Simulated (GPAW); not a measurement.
Runs of GPAW 26.7.0 on RuS. It takes space group P-6m2 (No. 187, hexagonal). The conventional cell has a = 3.369 Å, b = 3.369 Å, c = 3.288 Å, α = 90.00°, β = 90.00°, γ = 120.00°. Ru (site symmetry -6m2) has 6 S at 2.55 Å as nearest neighbours. S (site symmetry -6m2) is surrounded by 6 Ru at 2.55 Å. The cell comes from a database or a generator and needn't be the stable form of this composition.

```csv
task,level,potentials or basis,cell,k mesh,band path,band points,optimizer,fmax,max steps,gap on the mesh (eV),pressure (GPa),relaxed volume (Å³/atom)
band structure,LDA,"the program's PAW data sets (release 1.2.1) made for this functional, pw",as given,7 × 7 × 6,"GMKGALHA,LM,KH",80,-,-,-,-,-23.7,-
relaxation of cell and atoms,PBE,"GPAW PAW data sets (gpaw-data 1.2.1), pw",relaxed,9 × 9 × 8,-,-,BFGS,0.02 eV/Å,60,none,0.0,14.54
relaxation of cell and atoms,LDA,"the program's PAW data sets (release 1.2.1) made for this functional, pw",relaxed,7 × 7 × 6,-,-,BFGS,0.02 eV/Å,60,none,0.0,(a)
relaxation of cell and atoms,PBE,"GPAW PAW data sets (gpaw-data 1.2.1), pw",relaxed to 2 GPa,9 × 9 × 8,-,-,BFGS,0.02 eV/Å,60,none,2.0,-
```

Alike in all rows: no spin polarisation; cutoff (eV) 600; smearing fermi-dirac 0.05 eV.

**Question.** Fill in the values left out.

**Answer.** (a) 13.92.

Caveats: the real-space grid changes only in steps as the cell moves (some runs).

A k mesh can miss the band edges, and the runs leave out spin-orbit coupling on Ru.

A gap of «none» marks a metal or a gap under the smearing width.

Wall-clock times with 2 atoms in the input: LDA band structure, 34 s; LDA cell relaxation, 2.7 min; PBE cell relaxation (2 runs), 1.9 to 4.9 min each. They ran on one thread of Arm Neoverse V1. Each time covers all that its run computed. The hosts were shared with other jobs, which can slow a run.
